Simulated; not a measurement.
# Rb3AgB: a trial structure relaxed

Aim: relax Rb3AgB from this start, cubic perovskite type (Pm-3m, No. 221), and see where it ends.

Computed with an electronic-structure code (DFT PBE, scalar-relativistic, plane waves, PAW, unless a step's input says otherwise).

**1. The system as given**

Symmetry: Pm-3m, No. 221, cubic system. Conventional cell: a = 5.209 Å, b = 5.209 Å, c = 5.209 Å, α = 90.00°, β = 90.00°, γ = 90.00°. Around Rb (site symmetry 4/mmm) lie 2 B at 2.60 Å. Ag (site symmetry m-3m) has 12 Rb at 3.68 Å in its first shell of neighbours. B (site symmetry m-3m) is surrounded by 6 Rb at 2.60 Å.

As a file:

```cif
data_structure
_symmetry_space_group_name_H-M 'P 1'
_symmetry_Int_Tables_number 1
_cell_length_a 5.2095
_cell_length_b 5.2095
_cell_length_c 5.2095
_cell_angle_alpha 90.000
_cell_angle_beta 90.000
_cell_angle_gamma 90.000
_cell_volume 141.38
loop_
_atom_site_label
_atom_site_type_symbol
_atom_site_fract_x
_atom_site_fract_y
_atom_site_fract_z
_atom_site_occupancy
Rb1 Rb 0.00000 0.50000 0.50000 1
Rb2 Rb 0.50000 0.00000 0.50000 1
Rb3 Rb 0.50000 0.50000 0.00000 1
Ag1 Ag 0.00000 0.00000 0.00000 1
B1 B 0.50000 0.50000 0.50000 1
```

**2. Probe: one point at the start**

input.yaml

```yaml
crystal:
  lattice:
    - [5.2094823824, 0.0, 0.0]
    - [0.0, 5.2094823824, 0.0]
    - [0.0, 0.0, 5.2094823824]
  atoms:
    - { symbol: Rb, position: [0.0, 0.5, 0.5] }
    - { symbol: Rb, position: [0.5, 0.0, 0.5] }
    - { symbol: Rb, position: [0.5, 0.5, 0.0] }
    - { symbol: Ag, position: [0.0, 0.0, 0.0] }
    - { symbol: B, position: [0.5, 0.5, 0.5] }
basis:
  ecutwfc: 420
kpoints:
  mp_grid: { grid: [4, 4, 4] }
hamiltonian:
  xc: pbe
scf:
  occupations: { method: gaussian, width: 0.1 }
  lower_state_search: "off"
output:
  forces: true
  stress: true
  eigenvalues: true
```

Run with:

```console
$ dft run input.yaml --threads 1 --pin off --max-ram 2560MiB --backend cpu --events-out ev --progress --plain --runs-dir out
```

Standard output (excerpt; [...] marks lines left out):

```text
[...]
SCF converged after 7 iterations
Free energy (F): -17542.019711 eV
[...]
E sigma→0 (E₀):  -17542.009328 eV
Entropy (-TS):   -0.020767 eV (-4.153 meV/atom)
Fermi energy:    7.965813 eV
[...]
--- Forces (eV/Å), atoms counted from 1 ---
  atom   1  Rb     0.00000000     0.00000000     0.00000000
  atom   2  Rb    -0.00000000     0.00000000    -0.00000000
  atom   3  Rb    -0.00000000    -0.00000000     0.00000000
  atom   4  Ag    -0.00000000     0.00000000     0.00000000
  atom   5  B      0.00000000     0.00000000     0.00000000
[...]
--- Stress (GPa, compression-positive) ---
       10.791856       0.000000       0.000000
        0.000000      10.791856      -0.000000
        0.000000       0.000000      10.791856
  P = ⅓ Tr σ = 10.7919 GPa (107.919 kbar)
--- Band table (eV; the first three rows and the last of 10) ---
[...]
```

Wall time 2.8 s (1 thread of Arm Neoverse V2, shared host); peak memory 0.36 GiB.

Read-out: pressure 10.8 GPa, largest force 0.00 eV/Å, gap on this mesh none (metal). With stress or forces this large, a rough relaxation on a coarse mesh goes ahead of the careful one.

**3. Rough relaxation on the coarse mesh**

input.yaml: that of step 2 with these lines changed.

```diff
@@ -24 +24,6 @@
   eigenvalues: true
+relax:
+  adjacent_minimum: "off"
+  f_tol: 0.04
+  max_steps: 70
+  cell: { stress_tol: 0.4 }
```

Run with:

```console
$ dft run input.yaml --threads 1 --pin off --max-ram 2560MiB --backend cpu --events-out ev --progress --plain --runs-dir out
```

Standard output:

```text
Warning: RAYON_NUM_THREADS=1 ignored (pool sized by the plan → 1); use --threads N
Engine: dft, aarch64-unknown-linux-gnu
Pseudopotentials: kind: paw
Pseudopotential: Rb, paw, valence charge 9, recommended cutoff 420 eV (normal), Rb.paw
Pseudopotential: Ag, paw, valence charge 19, recommended cutoff 420 eV (normal), Ag.paw
Pseudopotential: B, paw, valence charge 3, recommended cutoff 420 eV (normal), B.paw
Functional definition: PBE
  parameter kappa = 0.804
  parameter beta = 0.06672455060314922
  exchange = pbe_x(kappa = kappa, mu = beta*pi^2/3)
  correlation = pbe_c(beta = beta)
Crystal: 5 atoms, lattice volume = 141.379 Å³
Basis set: ecut = 420 eV, 2777 PW (Γ), exchange–correlation on 72×72×72 points (8 copies of the dense FFT grid, shifted against one another)
Bands: 30, of which v1, the nominal top of the filled ones, is band 25 counted from 1 (24 counted from 0)
Symmetry: 48 space group operations
Space group: Pm-3m (ITA 221), of the structure as read, at distance tolerance 5.2e-5 Å
k-points: 10 of 64
Non-local potential: Rb, projectors of the file, l = 0: 3, l = 1: 2, l = 2: 2
Non-local potential: Ag, projectors of the file, l = 0: 3, l = 1: 2, l = 2: 2, l = 3: 1
Non-local potential: B, projectors of the file, l = 0: 2, l = 1: 2, l = 2: 1
PAW form: soft (Blöchl's): semilocal exchange-correlation on the pseudo side does not see the compensation charge
PAW one-centre angular grid: Rb, 110 points (default); XC on 64 Gauss nodes
PAW one-centre angular grid: Ag, 590 points (default); XC on 64 Gauss nodes
PAW one-centre angular grid: B, 110 points (default); XC on 64 Gauss nodes
Initial density: superposition of atomic densities (neutral atoms: chi_scale 0, normalization atom), corrected by the library's trained network
Initial wavefunctions: pseudopotential atomic-orbital guess
Functional: x = pbe(κ = 0.804, μ = 0.2195149727645171), c = pbe(β = 0.06672455060314922)
SCF iter   1: F=—  HF=-17542.025600 eV  |F-HF|=—  |Δ(HF+E_count)|=         —  Δρ=3.15e-3  dr2=3.96e-2  ethr=1.77e-3  ⟨swp⟩=6.4  Hψ=1304  notcnv=0
preconditioner: auto → Resta (q_TF=auto, 2.287 Å⁻¹)  ε∞=4.7  [insulator: Δε(μ)=0.135 eV  Ē_g=9.597 eV  σ=0.100 eV  W_gap=0.63  n_scr=26 (ndim 8)  ℏωp=18.5 eV  f_vac=0.000  D(μ)=4.08/eV (n_scr^D=26)  ε∞_Penn≈4.7]
SCF iter   2: F=—  HF=-17542.019698 eV  |F-HF|=—  |Δ(HF+E_count)|=   5.90e-3  Δρ=1.14e-3  dr2=3.30e-3  ethr=8.09e-5  ⟨swp⟩=2.0  Hψ=438  notcnv=0
SCF iter   3: F=—  HF=-17542.019631 eV  |F-HF|=—  |Δ(HF+E_count)|=   6.74e-5  Δρ=6.18e-4  dr2=8.65e-4  ethr=6.74e-6  ⟨swp⟩=2.4  Hψ=398  notcnv=0
SCF iter   4: F=—  HF=-17542.019695 eV  |F-HF|=—  |Δ(HF+E_count)|=   6.43e-5  Δρ=1.14e-4  dr2=1.77e-5  ethr=1.77e-6  ⟨swp⟩=2.5  Hψ=476  notcnv=0
SCF iter   5: F=—  HF=-17542.019712 eV  |F-HF|=—  |Δ(HF+E_count)|=   1.73e-5  Δρ=9.27e-5  dr2=1.20e-5  ethr=3.62e-8  ⟨swp⟩=2.0  Hψ=538  notcnv=0
SCF iter   6: F=—  HF=-17542.019710 eV  |F-HF|=—  |Δ(HF+E_count)|=   1.86e-6  Δρ=1.33e-5  dr2=1.95e-7  ethr=2.45e-8  ⟨swp⟩=2.0  Hψ=515  notcnv=0
SCF iter   7: F=-17542.019711 eV  HF=-17542.019711 eV  |F-HF|=9.95e-9  |Δ(HF+E_count)|=   4.22e-7  Δρ=5.28e-6  dr2=4.58e-8  ethr=2.04e-10  ⟨swp⟩=8.7  Hψ=1383  notcnv=0
SCF 1 converged in 7 iterations: F = -17542.019711 eV  dr2 = 4.58e-8
relax step   1: F+E_penalty+E_count = -17542.01971086 eV  Δ(F+E_penalty+E_count) = +0.000e0 eV  max|allowed force component| = 1.352e-29 eV/Å  Δτ_max = 0.0000 Å  P = +10.792 GPa  Ω = 141.379 Å³  (7 SCF iters, dr2 threshold 1.00e-7 eV, accepted)
Crystal: 5 atoms, lattice volume = 163.080 Å³
Basis set: ecut = 420 eV, 3191 PW (Γ), exchange–correlation on 72×72×72 points (8 copies of the dense FFT grid, shifted against one another)
Initial density: handed on by an earlier stage of this run
Initial wavefunctions: those handed on with the density
iter 1 solved again at ethr=2.98e-3 eV; its pass at ethr=3.10e-3 eV (dr2=1.46e0 eV) is discarded
SCF iter   1: F=—  HF=-17543.400966 eV  |F-HF|=—  |Δ(HF+E_count)|=         —  Δρ=1.58e-2  dr2=1.48e0  ethr=2.98e-3  ⟨swp⟩=1.0  Hψ=1520  notcnv=0
preconditioner: auto → Kerker (q_TF=auto, 2.233 Å⁻¹)  [metal: Δε(μ)=0.087 eV  Ē_g=9.725 eV  σ=0.100 eV  W_gap=0.42  n_scr=26 (ndim 8)  ℏωp=17.2 eV  f_vac=0.000  D(μ)=8.27/eV (n_scr^D=80)]
SCF iter   2: F=—  HF=-17543.155949 eV  |F-HF|=—  |Δ(HF+E_count)|=   2.45e-1  Δρ=4.96e-3  dr2=1.61e-1  ethr=2.98e-3  ⟨swp⟩=2.1  Hψ=370  notcnv=0
SCF iter   3: F=—  HF=-17543.127547 eV  |F-HF|=—  |Δ(HF+E_count)|=   2.84e-2  Δρ=2.09e-3  dr2=1.74e-2  ethr=3.28e-4  ⟨swp⟩=1.4  Hψ=397  notcnv=0  defer=1
SCF iter   4: F=—  HF=-17543.122598 eV  |F-HF|=—  |Δ(HF+E_count)|=   4.95e-3  Δρ=4.71e-4  dr2=1.15e-3  ethr=3.54e-5  ⟨swp⟩=2.6  Hψ=473  notcnv=0  defer=1
SCF iter   5: F=—  HF=-17543.122302 eV  |F-HF|=—  |Δ(HF+E_count)|=   2.96e-4  Δρ=1.92e-4  dr2=1.55e-4  ethr=2.34e-6  ⟨swp⟩=2.0  Hψ=373  notcnv=0  defer=1
SCF iter   6: F=—  HF=-17543.122146 eV  |F-HF|=—  |Δ(HF+E_count)|=   1.56e-4  Δρ=1.41e-4  dr2=2.67e-5  ethr=3.17e-7  ⟨swp⟩=2.5  Hψ=486  notcnv=0  defer=1
SCF iter   7: F=—  HF=-17543.122145 eV  |F-HF|=—  |Δ(HF+E_count)|=   5.44e-7  Δρ=3.65e-5  dr2=2.46e-6  ethr=5.46e-8  ⟨swp⟩=2.0  Hψ=539  notcnv=0  defer=1
SCF iter   8: F=-17543.122147 eV  HF=-17543.122147 eV  |F-HF|=7.11e-8  |Δ(HF+E_count)|=   1.15e-6  Δρ=6.14e-6  dr2=1.11e-7  ethr=1.02e-9  ⟨swp⟩=8.6  Hψ=1313  notcnv=0
SCF 2 converged in 8 iterations: F = -17543.122147 eV  dr2 = 1.11e-7
relax step   2: F+E_penalty+E_count = -17543.12214659 eV  Δ(F+E_penalty+E_count) = -1.102e0 eV  max|allowed force component| = 6.061e-30 eV/Å  Δτ_max = 0.0000 Å  P = +5.977 GPa  Ω = 163.080 Å³  energy of the carried Pulay correction = -2.823e-3 eV  (8 SCF iters, dr2 threshold 5.00e-7 eV, accepted)
Crystal: 5 atoms, lattice volume = 186.895 Å³
Basis set: ecut = 420 eV, 3743 PW (Γ), exchange–correlation on 72×72×72 points (8 copies of the dense FFT grid, shifted against one another)
iter 1 solved again at ethr=2.51e-3 eV; its pass at ethr=3.10e-3 eV (dr2=1.23e0 eV) is discarded
SCF iter   1: F=—  HF=-17543.991294 eV  |F-HF|=—  |Δ(HF+E_count)|=         —  Δρ=1.31e-2  dr2=1.24e0  ethr=2.51e-3  ⟨swp⟩=1.0  Hψ=1503  notcnv=0
preconditioner: auto → LDOS  [metal: Δε(μ)=0.027 eV  Ē_g=9.526 eV  σ=0.100 eV  W_gap=0.15  n_scr=26 (ndim 8)  ℏωp=16.1 eV  f_vac=0.027  D(μ)=8.55/eV (n_scr^D=80)  β→1.0]
SCF iter   2: F=—  HF=-17543.865552 eV  |F-HF|=—  |Δ(HF+E_count)|=   1.26e-1  Δρ=1.43e-2  dr2=5.35e-1  ethr=2.51e-3  ⟨swp⟩=2.8  Hψ=442  notcnv=0
SCF iter   3: F=—  HF=-17543.781837 eV  |F-HF|=—  |Δ(HF+E_count)|=   8.37e-2  Δρ=5.32e-3  dr2=1.84e-1  ethr=1.09e-3  ⟨swp⟩=2.0  Hψ=504  notcnv=0  defer=7
SCF iter   4: F=—  HF=-17543.769610 eV  |F-HF|=—  |Δ(HF+E_count)|=   1.22e-2  Δρ=3.40e-3  dr2=6.98e-2  ethr=3.76e-4  ⟨swp⟩=1.0  Hψ=293  notcnv=0  defer=7
SCF iter   5: F=—  HF=-17543.763310 eV  |F-HF|=—  |Δ(HF+E_count)|=   6.30e-3  Δρ=1.13e-3  dr2=5.62e-3  ethr=1.43e-4  ⟨swp⟩=1.9  Hψ=388  notcnv=0  defer=7
SCF iter   6: F=—  HF=-17543.763680 eV  |F-HF|=—  |Δ(HF+E_count)|=   3.70e-4  Δρ=2.36e-4  dr2=2.35e-4  ethr=1.15e-5  ⟨swp⟩=2.0  Hψ=431  notcnv=0  defer=7
SCF iter   7: F=—  HF=-17543.763621 eV  |F-HF|=—  |Δ(HF+E_count)|=   5.84e-5  Δρ=3.08e-5  dr2=2.52e-6  ethr=4.80e-7  ⟨swp⟩=2.4  Hψ=441  notcnv=0  defer=7
SCF iter   8: F=—  HF=-17543.763626 eV  |F-HF|=—  |Δ(HF+E_count)|=   4.55e-6  Δρ=1.04e-5  dr2=5.37e-7  ethr=1.02e-9  ⟨swp⟩=9.0  Hψ=1432  notcnv=0
SCF iter   9: F=-17543.763626 eV  HF=-17543.763626 eV  |F-HF|=1.39e-8  |Δ(HF+E_count)|=   2.60e-7  Δρ=2.23e-6  dr2=1.47e-8  ethr=1.02e-9  ⟨swp⟩=4.9  Hψ=1033  notcnv=0
SCF 3 converged in 9 iterations: F = -17543.763626 eV  dr2 = 1.47e-8
relax step   3: F+E_penalty+E_count = -17543.76362613 eV  Δ(F+E_penalty+E_count) = -6.415e-1 eV  max|allowed force component| = 1.888e-29 eV/Å  Δτ_max = 0.0000 Å  P = +2.938 GPa  Ω = 186.895 Å³  energy of the carried Pulay correction = -5.495e-3 eV  (9 SCF iters, dr2 threshold 5.00e-7 eV, accepted)
[... 13 lines left out ...]
relax step   4: F+E_penalty+E_count = -17544.04892844 eV  Δ(F+E_penalty+E_count) = -2.853e-1 eV  max|allowed force component| = 3.750e-30 eV/Å  Δτ_max = 0.0000 Å  P = +0.726 GPa  Ω = 212.923 Å³  energy of the carried Pulay correction = -8.014e-3 eV  (8 SCF iters, dr2 threshold 5.00e-7 eV, accepted)
[... 13 lines left out ...]
relax step   5: F+E_penalty+E_count = -17544.07109979 eV  Δ(F+E_penalty+E_count) = -2.217e-2 eV  max|allowed force component| = 3.524e-30 eV/Å  Δτ_max = 0.0000 Å  P = +0.007 GPa  Ω = 223.106 Å³  energy of the carried Pulay correction = -8.904e-3 eV  (8 SCF iters, dr2 threshold 5.00e-7 eV, accepted)
[... 13 lines left out ...]
relax step   6: F+E_penalty+E_count = -17544.15788342 eV  Δ(F+E_penalty+E_count) = -8.678e-2 eV  max|allowed force component| = 6.264e-30 eV/Å  Δτ_max = 0.0000 Å  P = +0.642 GPa  Ω = 223.106 Å³  stress off target by 6.42e-1 GPa  SCF on the basis re-selected at this cell (its energy is not comparable with the rows above)  (8 SCF iters)
[... 13 lines left out ...]
relax step   7: F+E_penalty+E_count = -17544.18386450 eV  Δ(F+E_penalty+E_count) = -2.598e-2 eV  max|allowed force component| = 3.629e-30 eV/Å  Δτ_max = 0.0000 Å  P = +0.259 GPa  Ω = 232.777 Å³  energy of the carried Pulay correction = -8.202e-4 eV  (7 SCF iters, dr2 threshold 5.00e-7 eV, accepted)
iter 1 solved again at ethr=3.28e-8 eV; its pass at ethr=3.10e-3 eV (dr2=1.61e-5 eV) is discarded
SCF iter   1: F=—  HF=-17544.184633 eV  |F-HF|=—  |Δ(HF+E_count)|=         —  Δρ=3.90e-5  dr2=6.95e-7  ethr=3.28e-8  ⟨swp⟩=5.0  Hψ=2392  notcnv=0
preconditioner: auto → LDOS  [metal: Δε(μ)=0.012 eV  Ē_g=9.109 eV  σ=0.100 eV  W_gap=0.07  n_scr=32 (ndim 8)  ℏωp=14.4 eV  f_vac=0.057  D(μ)=8.81/eV (n_scr^D=80)  β→1.0]
SCF iter   2: F=—  HF=-17544.184597 eV  |F-HF|=—  |Δ(HF+E_count)|=   3.54e-5  Δρ=2.00e-5  dr2=7.23e-7  ethr=1.42e-9  ⟨swp⟩=2.0  Hψ=549  notcnv=0
SCF iter   3: F=—  HF=-17544.184597 eV  |F-HF|=—  |Δ(HF+E_count)|=   2.81e-7  Δρ=9.82e-6  dr2=2.23e-7  ethr=1.42e-9  ⟨swp⟩=2.0  Hψ=530  notcnv=0
SCF iter   4: F=—  HF=-17544.184597 eV  |F-HF|=—  |Δ(HF+E_count)|=   8.73e-8  Δρ=3.40e-6  dr2=3.11e-8  ethr=4.56e-10  ⟨swp⟩=2.0  Hψ=360  notcnv=0
SCF iter   5: F=-17544.184597 eV  HF=-17544.184597 eV  |F-HF|=4.98e-10  |Δ(HF+E_count)|=   1.65e-8  Δρ=5.97e-7  dr2=1.89e-9  ethr=6.53e-12  ⟨swp⟩=4.4  Hψ=1320  notcnv=0
SCF 8 converged in 5 iterations: F = -17544.184597 eV  dr2 = 1.89e-9
relax step   8: F+E_penalty+E_count = -17544.18459723 eV  Δ(F+E_penalty+E_count) = -7.327e-4 eV  max|allowed force component| = 3.951e-30 eV/Å  Δτ_max = 0.0000 Å  P = +0.257 GPa  Ω = 232.777 Å³  stress off target by 2.57e-1 GPa  SCF on the basis re-selected at this cell (its energy is not comparable with the rows above)  (5 SCF iters)
basis re-selected at this cell: Δ(F+E_penalty+E_count) = -7.327e-4 eV, ΔP = -0.002 GPa vs the last step (what re-selecting the basis moved, of the pressure what is left beyond the Pulay correction that the steps carried, after the strain that the cell walked since its last selection, with what the two solves' SCF thresholds leave and, on support functions, any second-order correction that the steps lacked; it is no measure of the basis error at this ecutwfc). This SCF's stress stands 2.57e-1 GPa from its target on what of the cell is left free (relax.cell.stress_tol is 4.00e-1 GPa) and its largest allowed force component is 3.95e-30 eV/Å (relax.f_tol is 4.00e-2 eV/Å): within both
SCF converged after 5 iterations
Free energy (F): -17544.184597 eV
Harris-Foulkes:  -17544.184597 eV  (|F-HF|=4.98e-10)
Internal energy: -17544.140546 eV  (E = F + TS)
E sigma→0 (E₀):  -17544.162572 eV
Entropy (-TS):   -0.044051 eV (-8.810 meV/atom)
Fermi energy:    3.640639 eV
--- Per-component energies (eV) ---
  E_band       = -762.542583
  E_kinetic    = 1143.268438
  E_local      = -6027.644253  (includes V_loc(G=0)·N_el)
  E_nonlocal   = 615.936772
  E_hartree    = 2354.836439
  E_xc         = -602.581902
  E_vxc        = -675.308444  (∫ρ·V_xc dr)
  E_paw        = -11836.224396  (= ΣΔE_a)
  E_vpaw       = -528.470267  (= ΣTr[D̂ρ^β])
  E_aug_tail   = 0.000309  (compensation charges beyond the density's cutoff)
  E_ewald      = -3191.731952
  E_smearing   = -0.044051  (= −TS)
  E_closure    = -0.000000  (closes the sum)
  Σ components = -17544.184597   (vs F -17544.184597, Δ=0.00e0)
--- Forces (eV/Å), atoms counted from 1 ---
  atom   1  Rb     0.00000000    -0.00000000     0.00000000
  atom   2  Rb     0.00000000    -0.00000000     0.00000000
  atom   3  Rb     0.00000000     0.00000000     0.00000000
  atom   4  Ag     0.00000000    -0.00000000     0.00000000
  atom   5  B      0.00000000    -0.00000000     0.00000000
  max |Σ_I F_I| component: 1.23e-29 eV/Å
--- Stress (GPa, compression-positive) ---
        0.256556       0.000000       0.000000
        0.000000       0.256556      -0.000000
        0.000000      -0.000000       0.256556
  P = ⅓ Tr σ = 0.2566 GPa (2.566 kbar)
--- Band table (eV; the first three rows and the last of 10) ---
  k-point 0: bands = ["-87.4990", "-50.9929", "-50.9929", "-50.9929", "-24.1702", "-24.1390", "-24.1390", "-8.4360", "-8.4360", "-8.4360", "-8.2834", "-8.2834", "-8.2834", "-8.1414", "-8.1414", "-8.1414", "-1.8983", "0.0878", "0.0878", "0.1040", "0.1040", "0.1040", "1.5940", "4.4316", "4.4316", "4.4316", "5.9316", "5.9316", "6.5657", "6.5657"]
  k-point 1: bands = ["-87.4990", "-50.9929", "-50.9929", "-50.9929", "-24.1662", "-24.1430", "-24.1390", "-8.4134", "-8.4134", "-8.4064", "-8.2918", "-8.2918", "-8.2865", "-8.1949", "-8.1568", "-8.1568", "-1.7278", "0.0928", "0.0986", "0.1048", "0.1071", "0.1071", "1.7592", "3.8931", "4.3766", "4.3766", "4.8762", "5.9774", "5.9774", "6.2623"]
  k-point 2: bands = ["-87.4990", "-50.9929", "-50.9929", "-50.9929", "-24.1598", "-24.1494", "-24.1390", "-8.3815", "-8.3815", "-8.3443", "-8.3088", "-8.3088", "-8.2895", "-8.2804", "-8.1727", "-8.1727", "-1.5382", "0.0977", "0.1055", "0.1091", "0.1102", "0.1102", "1.9399", "3.6511", "3.9442", "4.3240", "4.3240", "5.7558", "5.7558", "6.8154"]
  k-point 9: bands = ["-87.4990", "-50.9929", "-50.9929", "-50.9929", "-24.1492", "-24.1492", "-24.1492", "-8.6087", "-8.4274", "-8.4274", "-8.4274", "-8.1975", "-8.1975", "-8.1975", "-8.0951", "-8.0951", "-0.8543", "0.0906", "0.0906", "0.0906", "0.1215", "0.1215", "2.3625", "3.0589", "3.0589", "3.0589", "5.1769", "5.1769", "5.1769", "7.0775"]
--- Relaxed structure (6 steps of the walk, 6 accepted, 2 SCFs on fresh bases) ---
  F+E_penalty+E_count = -17544.18459723 eV   max|allowed force component| = 3.951e-30 eV/Å   (the final SCF, on the basis selected at the relaxed cell)
  cell:  # Å, volume = 232.7772 Å³
    - [6.15148763878443, -1.013119397828702e-33, 1.7105694144590052e-49]
    - [-1.013119397828702e-33, 6.15148763878443, 5.1358131850326295e-34]
    - [1.7105694144590052e-49, 5.1358131850326295e-34, 6.15148763878443]
  atoms:
    - { symbol: Rb, position: [-7.547980165992235e-36, 0.5, 0.5] }
    - { symbol: Rb, position: [0.5, 1.0205177265781412e-36, 0.5] }
    - { symbol: Rb, position: [0.5, 0.5, -5.006313375215614e-37] }
    - { symbol: Ag, position: [3.234848642666851e-36, 4.428661832247519e-37, 1.6174243212970085e-36] }
    - { symbol: B, position: [0.5, 0.5, 0.5] }
```

Run time: 32 s. Hardware: 1 thread of Arm Neoverse V2, shared host; peak memory 0.46 GiB.

Relaxation path:

| step | energy from step 1 (eV/cell) | largest force component (eV/Å) | pressure (GPa) | volume (Å³) |
| --- | --- | --- | --- | --- |
| 1 | 0.0000 | 0.0000 | 10.79 | 141.38 |
| 2 | -1.1024 | 0.0000 | 5.98 | 163.08 |
| 3 | -1.7439 | 0.0000 | 2.94 | 186.89 |
| 4 | -2.0292 | 0.0000 | 0.73 | 212.92 |
| 5 | -2.0514 | 0.0000 | 0.01 | 223.11 |
| 6 | -2.1382 | 0.0000 | 0.64 | 223.11 |
| 7 | -2.1642 | 0.0000 | 0.26 | 232.78 |
| 8 | -2.1649 | 0.0000 | 0.26 | 232.78 |

Step 1 is the start. Steps 6, 8 each repeat the geometry before them on a plane-wave basis chosen anew, so the energy can jump there without any move.

|  | before | after | change |
| --- | --- | --- | --- |
| a (Å) | 5.209 | 6.151 | +18.1 % |
| b (Å) | 5.209 | 6.151 | +18.1 % |
| c (Å) | 5.209 | 6.151 | +18.1 % |
| volume (Å³/atom) | 28.28 | 46.56 | +64.6 % |
| shortest distance (Å) | 2.605 | 3.076 | +18.1 % |
| space group (0.01 Å) | Pm-3m | Pm-3m | same |

Forces and stress were held to the start's 48 operations: a distortion of lower symmetry was not tested.

(Continued in part 2 of 2.)
